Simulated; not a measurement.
# SnS: the cost of one run

Computed with an electronic-structure code (DFT PBE+D3(BJ), scalar-relativistic, plane waves, PAW, unless a step's input says otherwise).

2 further runs of the same task are left out: 1 that didn't finish, 1 set aside as unsound or not needed.

### Step 1. The structure to begin with

Symmetry: P6_3/mmc, No. 194, hexagonal system. Conventional cell: a = 4.133 Å, b = 4.133 Å, c = 7.560 Å, α = 90.00°, β = 90.00°, γ = 120.00°. Around Sn (site symmetry -6m2) lie 3 S at 2.39 Å. S (site symmetry -6m2) is surrounded by 3 Sn at 2.39 Å.

Structure file:

```
Sn S
1.0
     4.13279    0.00000    0.00000
    -2.06639    3.57910    0.00000
     0.00000    0.00000    7.56000
Sn S
2 2
Direct
  0.00000 0.00000 0.75000
  0.00000 0.00000 0.25000
  0.66667 0.33333 0.75000
  0.33333 0.66667 0.25000
```

The cell is invented: sheets of the CuP type stacked in turn (P6_3/mmc, No. 194). Lengths come from tabulated atomic sizes and are only a guess.

### Step 2. The guess as it stands, on a coarse mesh

input.yaml

```yaml
crystal:
  lattice:
    - [4.13278904, 0.0, 0.0]
    - [-2.06639452, 3.5791003, 0.0]
    - [0.0, 0.0, 7.56]
  atoms:
    - { symbol: Sn, position: [0.0, 0.0, 0.75] }
    - { symbol: Sn, position: [0.0, 0.0, 0.25] }
    - { symbol: S, position: [0.66666667, 0.33333333, 0.75] }
    - { symbol: S, position: [0.33333333, 0.66666667, 0.25] }
basis:
  ecutwfc: 420
kpoints:
  mp_grid: { grid: [6, 6, 2] }
hamiltonian:
  xc: pbe
  dispersion: d3bj
scf:
  occupations: { method: gaussian, width: 0.1 }
  lower_state_search: "off"
output:
  forces: true
  stress: true
  eigenvalues: true
```

On the command line:

```console
dft run input.yaml --threads 1 --pin off --max-ram 2048MiB --backend cpu --events-out ev --progress --plain --runs-dir out
```

Q: Estimate wall time and peak memory on 1 thread of Arm Neoverse V1, shared host.

About 3.3 s, with a peak of 0.35 GiB.
